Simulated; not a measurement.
# V3S4: the cost of one run

Program: an electronic-structure code. Level of theory: DFT PBE, scalar-relativistic, plane waves, PAW. These are calculated values, not measurements.

**1. The structure to begin with**

The structure is tetragonal, space group P4/mmm (No. 123). The conventional cell has a = 4.160 Å, b = 4.160 Å, c = 7.938 Å, α = 90.00°, β = 90.00°, γ = 90.00°. Around V (site symmetry 4mm) lie 4 S at 1.92 Å. Around V (site symmetry 4/mmm) lie 2 V at 2.61 Å. S (site symmetry m2m) is surrounded by 2 S at 1.90 Å and 2 V at 1.92 Å.

Structure file:

```
CELL_PARAMETERS angstrom
4.16010 0.00000 0.00000
0.00000 4.16010 0.00000
0.00000 0.00000 7.93765
ATOMIC_POSITIONS crystal
V 0.50000 0.50000 0.32835
V 0.50000 0.50000 0.67165
V 0.50000 0.50000 0.00000
S 0.72878 0.72878 0.50000
S 0.27122 0.27122 0.50000
S 0.72878 0.27122 0.50000
S 0.27122 0.72878 0.50000
```

The cell is invented: random cell by space group and Wyckoff sites (P4/mmm, No. 123). The dimensions are guesses.

**2. Probe: one point on a coarse mesh**

File input.yaml:

```yaml
crystal:
  lattice:
    - [4.16010272, 0.0, 0.0]
    - [0.0, 4.16010272, 0.0]
    - [0.0, 0.0, 7.93765278]
  atoms:
    - { symbol: V, position: [0.5, 0.5, 0.328354], spin: 2.0 }
    - { symbol: V, position: [0.5, 0.5, 0.671646], spin: 2.0 }
    - { symbol: V, position: [0.5, 0.5, 0.0], spin: 2.0 }
    - { symbol: S, position: [0.7287764, 0.7287764, 0.5] }
    - { symbol: S, position: [0.2712236, 0.2712236, 0.5] }
    - { symbol: S, position: [0.7287764, 0.2712236, 0.5] }
    - { symbol: S, position: [0.2712236, 0.7287764, 0.5] }
basis:
  ecutwfc: 420
kpoints:
  mp_grid: { grid: [4, 4, 2] }
hamiltonian:
  xc: pbe
scf:
  occupations: { method: gaussian, width: 0.1 }
  lower_state_search: "off"
output:
  forces: true
  stress: true
  eigenvalues: true
  populations: true
magnetization:
  spin_polarized: true
```

The run is started by

```sh
> dft run input.yaml --threads 1 --pin off --max-ram 2560MiB --backend cpu --events-out ev --progress --plain --runs-dir out
```

**Question.** How long does this run take on 1 thread of Arm Neoverse V1, shared host, and how much memory does it need?

About 23 s, with a peak of 0.44 GiB.
